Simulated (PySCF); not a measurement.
# CH₇GeP: NMR shifts and electronic excitations

What NMR shifts and electronic excitations should CH₇GeP (`[CH3][GeH2][PH2]`) show?

The runs use PySCF 2.14.0, with density-fitted response routines of our own; the level of theory stands in each step. All values are computed, except where a source is named. Atoms count from 0, in the outputs and in this text.

### 1 The starting structure

10 atoms, charge 0, multiplicity 1; geometry from: GFN2-xTB, normal-mode sample at 1000 K. It lies 2.76 eV above the xTB minimum.

Bonds of the start (Å): C0–Ge1 2.05, Ge1–P2 2.34, C0–H3 1.30, C0–H5 1.21, Ge1–H6 1.59, Ge1–H7 1.44, P2–H8 1.36, P2–H9 1.45.

Some bonds of this displaced geometry are stretched far past the usual lengths or broken, so the values below are those of the distortion, not of the molecule at rest.

### 2 NMR shieldings: PBE0/pcSseg-1

The job: settings as JSON, then the geometry in Å.

```
{"job": {"kind": "nmr", "xc": "PBE0", "basis": "pcSseg-1"}, "charge": 0, "multiplicity": 1}
C     -1.568476    -0.383621     0.362688
Ge     0.019267     0.715320    -0.326895
P      2.288761     0.211449    -0.595467
H     -2.539661     0.113796    -0.343431
H     -1.740486     0.238726     1.715091
H     -1.338540    -1.576506     0.351305
H     -0.406639     1.073238    -1.811238
H      0.338223     2.088249    -0.032515
H      2.327042    -1.135594    -0.765075
H      2.328860     0.094029     0.850099
```

With the program's defaults for keys left out, this is: GIAO PBE0/pcSseg-1 NMR shielding, non-relativistic, gas phase.

On the command line:

```sh
OMP_NUM_THREADS=1 python probes_run.py task.json out
```

The driver reads the jobs from task.json and runs them one after another.

Log:

```text
coarse grid: 36312 points
cycle   1  E = -2459.8317916067  dE = -9.717e-01  |g| = 8.302e-01  |ddm| = 2.692e+00
cycle   2  E = -2459.8169525980  dE =  1.484e-02  |g| = 8.193e-01  |ddm| = 8.173e-01
cycle   3  E = -2459.8743335535  dE = -5.738e-02  |g| = 9.334e-02  |ddm| = 5.488e-01
cycle   4  E = -2459.8756651421  dE = -1.332e-03  |g| = 2.360e-02  |ddm| = 1.176e-01
cycle   5  E = -2459.8758404069  dE = -1.753e-04  |g| = 6.785e-03  |ddm| = 3.247e-02
cycle   6  E = -2459.8758524061  dE = -1.200e-05  |g| = 1.790e-03  |ddm| = 7.186e-03
cycle   7  E = -2459.8758535503  dE = -1.144e-06  |g| = 2.506e-04  |ddm| = 3.016e-03
final grid: 73776 points
cycle   8  E = -2459.8758692716  dE =  2.042e-09  |g| = 3.220e-04  |ddm| = 1.137e-03
cycle   9  E = -2459.8758692302  dE =  4.137e-08  |g| = 4.905e-04  |ddm| = 1.008e-03
cycle  10  E = -2459.8758693056  dE = -7.544e-08  |g| = 5.370e-05  |ddm| = 5.463e-04
cycle  11  E = -2459.8758693064  dE = -8.190e-10  |g| = 6.581e-06  |ddm| = 6.385e-05
converged SCF energy = -2459.8758693064

GIAO shielding tensors (ppm)
atom      isotropic    diamagn.    paramagn.     s11        s22        s33       span
  0 C      135.850     251.782    -115.932    122.602    138.952    145.997     23.395
  1 Ge    1516.264    2757.144   -1240.880   1316.441   1507.482   1724.869    408.428
  2 P      596.127     966.377    -370.250    538.193    594.894    655.292    117.099
  3 H       24.872      24.424       0.448     20.233     23.465     30.916     10.683
  4 H       23.489      22.398       1.091     19.918     21.500     29.049      9.131
  5 H       25.985      26.297      -0.312     22.145     24.850     30.961      8.816
  6 H       26.714      29.245      -2.531     19.225     23.453     37.464     18.239
  7 H       27.821      31.147      -3.326     19.595     23.739     40.127     20.532
  8 H       30.937      30.886       0.051     25.217     27.164     40.428     15.211
  9 H       29.157      28.604       0.553     23.705     27.496     36.270     12.565
```

Run time: 10 s. Hardware: 1 thread of Arm Neoverse V2, shared host; peak memory 0.57 GiB.

Shifts follow as δ = σ(reference) − σ, with reference shieldings (ppm) from runs at the same level and on the same kind of geometry: ¹H TMS 31.72, ¹³C TMS 186.9, ³¹P H3PO4 318.4, ⁷³Ge GeMe4 1331. The references are single molecules in the gas phase. Each atom is listed at this fixed geometry, with no averaging over motion; a spectrum would average atoms that exchange fast.

| atoms | σ (ppm) | δ (ppm) |
| --- | --- | --- |
| C0 | 135.9 | 51.1 |
| H4 | 23.49 | 8.23 |
| H3 | 24.87 | 6.85 |
| H5 | 25.99 | 5.73 |
| H6 | 26.71 | 5.00 |
| H7 | 27.82 | 3.90 |
| H9 | 29.16 | 2.56 |
| H8 | 30.94 | 0.78 |
| Ge1 | 1516 | -185 |
| P2 | 596.1 | -277.8 |

Charges from the same density, by scheme (e):

```csv
atoms,Mulliken,IAO,Hirshfeld,ESP fit
C0,-0.62,-0.52,-0.15,-0.83
Ge1,0.06,0.41,0.24,0.55
P2,-0.07,-0.06,-0.01,-0.32
```

Mayer bond orders: C0–Ge1 0.93, Ge1–P2 1.05.

Orbitals, density, ELF and potential are computed afterwards from the orbital file.

Frontier orbitals at PBE0/pcSseg-1, with the share of their density that lies nearest to each atom:

```csv
orbital,energy (eV),lies on
HOMO,-7.44,P2 56 %; Ge1 11 %; C0 9 %
LUMO,-0.65,Ge1 19 %; C0 17 %; H4 16 %
```

ELF in a plane through or near 3 of the atoms.

Ten even steps from '0' (0.00) to '9' (0.98):
```
0000000000000000000000000000
0000000000000000000000000000
0000000000000000000000000000
0000000000000000000000000000
0000000000000111100000000000
0002466310002233100000000000
0027899861113333210000000000
0269999996222321210478610000
0479998358625572334899930000
0479972865834651777999830000
0146751424774247942687410000
0012355444444445732564200000
0000135653111113789752100000
0000012331000003899741000000
0000000110000002899620000000
0000000000000000576200000000
0000000000000000000000000000
0000000000000000000000000000
0000000000000000000000000000
0000000000000000000000000000
```
The map spans 10.1 Å across and 8.5 Å up, centred on the molecule. Atoms in the plane (x, y in Å): C0 (1.6, -0.5), Ge1 (-0.1, 0.6), P2 (-2.4, 0.1).

On the surface of density 0.002 e/bohr³ the electrostatic potential runs from -0.88 V near P2 to 1.19 V near H5.

### 3 Excited states and response: PBE0/def2-SVPD

Settings changed since step 2:

```diff
@@ -1,2 +1,2 @@
-{"job": {"kind": "nmr", "xc": "PBE0", "basis": "pcSseg-1"}, "charge": 0, "multiplicity": 1}
+{"job": {"kind": "uv", "xc": "PBE0", "basis": "def2-SVPD", "nstates": 5, "ntriplets": 2}, "charge": 0, "multiplicity": 1}
 C     -1.568476    -0.383621     0.362688
```

Method: TDDFT PBE0/def2-SVPD, vertical, gas phase, core orbitals frozen in the response.

Log:

```text
coarse grid: 36312 points
cycle   1  E = -2459.7076501861  dE = -9.173e-01  |g| = 3.612e-01  |ddm| = 3.111e+00
cycle   2  E = -2459.7054116554  dE =  2.239e-03  |g| = 3.975e-01  |ddm| = 6.746e-01
cycle   3  E = -2459.7266243111  dE = -2.121e-02  |g| = 2.689e-02  |ddm| = 3.915e-01
cycle   4  E = -2459.7268360411  dE = -2.117e-04  |g| = 1.223e-02  |ddm| = 5.782e-02
cycle   5  E = -2459.7268849639  dE = -4.892e-05  |g| = 4.359e-03  |ddm| = 1.942e-02
cycle   6  E = -2459.7268902852  dE = -5.321e-06  |g| = 1.223e-03  |ddm| = 5.641e-03
final grid: 73776 points
cycle   7  E = -2459.7268848523  dE =  6.461e-07  |g| = 1.928e-03  |ddm| = 4.586e-03
cycle   8  E = -2459.7268828834  dE =  1.969e-06  |g| = 3.179e-03  |ddm| = 5.738e-03
cycle   9  E = -2459.7268860794  dE = -3.196e-06  |g| = 1.904e-04  |ddm| = 3.374e-03
cycle  10  E = -2459.7268860928  dE = -1.339e-08  |g| = 3.539e-05  |ddm| = 2.971e-04
cycle  11  E = -2459.7268860930  dE = -1.855e-10  |g| = 2.064e-06  |ddm| = 3.130e-05
converged SCF energy = -2459.7268860930

Static polarisability (au): isotropic 84.869, principal 69.686 74.836 110.084

Singlet excitations
state   eV       nm        f      main configurations
  1   5.8162    213.2   0.19710   H->L 0.86
  2   6.2066    199.8   0.02591   H-1->L 0.79, H->L+1 0.16
  3   6.3529    195.2   0.16123   H->L+1 0.67, H-1->L 0.16
  4   6.6151    187.4   0.00707   H->L+2 0.84
  5   6.7544    183.6   0.01843   H->L+3 0.42, H-1->L+1 0.37, H-2->L 0.14

Triplet excitations (Tamm-Dancoff, eV): 4.7117 5.4021
```

It took 11 s on 1 thread of Arm Neoverse V2, shared host; peak memory 0.56 GiB.

Frontier orbitals and where they lie:

| orbital | eV | atoms |
| --- | --- | --- |
| HOMO−3 | -9.48 | C0 30 %, Ge1 26 %, H7 13 % |
| HOMO−2 | -8.75 | P2 36 %, Ge1 25 %, H7 16 % |
| HOMO−1 | -8.07 | Ge1 31 %, H6 30 %, C0 12 % |
| HOMO | -7.38 | P2 57 %, Ge1 14 %, C0 10 % |
| LUMO | -0.69 | C0 25 %, Ge1 24 %, P2 18 % |
| LUMO+1 | -0.16 | Ge1 24 %, P2 23 %, C0 21 % |
| LUMO+2 | 0.42 | P2 22 %, Ge1 20 %, C0 18 % |

With each of the 5 states as a Gaussian band of 0.4 eV half-width at 1/e, the curve within the window shown has maxima at 206 nm (ε 10,000) L/(mol cm). Beyond the last state computed it falls off for lack of states. The curve at chosen wavelengths:

| nm | ε (L/mol/cm) |
| --- | --- |
| 176 | 825 |
| 178 | 1287 |
| 181 | 2291 |
| 183 | 3176 |
| 186 | 4762 |
| 188 | 5899 |
| 191 | 7511 |
| 193 | 8407 |
| 196 | 9380 |
| 198 | 9790 |
| 200 | 10053 |
| 203 | 10264 |
| 205 | 10321 |
| 208 | 10268 |
| 210 | 10100 |
| 213 | 9574 |
| 215 | 9019 |
| 217 | 8308 |
| 220 | 7022 |
| 222 | 6086 |
| 225 | 4687 |
| 227 | 3820 |
| 230 | 2691 |
| 232 | 2072 |
| 235 | 1346 |
| 237 | 985 |

Leading natural transition orbitals of singlet state 1: the hole lies on P2 49 %; Ge1 12 %; C0 12 %; the particle on H4 26 %; C0 15 %; H3, H5 about 11 % each.

Further results of this job:

| property | computed |
| --- | --- |
| dipole moment (D) | 1.74 |
| polarisability (Å³) | 12.58 |
| HOMO–LUMO gap (eV) | 6.69 |
| −ε(HOMO) (eV) | 7.38 |

### 4 Results

| quantity | value |
| --- | --- |
| ¹³C shifts against TMS (PBE0/pcSseg-1) | 51.1 ppm |
| ¹H shifts against TMS (PBE0/pcSseg-1) | 8.23, 6.85, 5.73, 5.00, 3.90, 2.56, 0.78 ppm |
| ⁷³Ge shifts against GeMe4 (PBE0/pcSseg-1) | -185 ppm |
| ³¹P shifts against H3PO4 (PBE0/pcSseg-1) | -277.8 ppm |
| surface potential, least and greatest | -0.88 V and 1.19 V |
| lowest singlet (PBE0/def2-SVPD) | 5.82 eV (213 nm), f = 0.197 |
| lowest triplet | 4.71 eV |

Shifts at one fixed geometry are not the observed spectrum, which averages over the motion. At PBE0/pcSseg-1: The widest tensor belongs to Ge1: span 408 ppm, with a paramagnetic part of -1241 ppm. By nearest atom (PBE0/pcSseg-1), the HOMO sits on P2 56 %; Ge1 11 % and the LUMO on Ge1 19 %; C0 17 %. The lowest singlet, at 5.82 eV, is HOMO→LUMO 0.86 and is bright. The lowest triplet lies 1.10 eV below the lowest singlet (triplets in Tamm-Dancoff, singlets in full TDDFT). Spin-orbit coupling is left out, which matters for shieldings and couplings at and beside the heavy atoms.
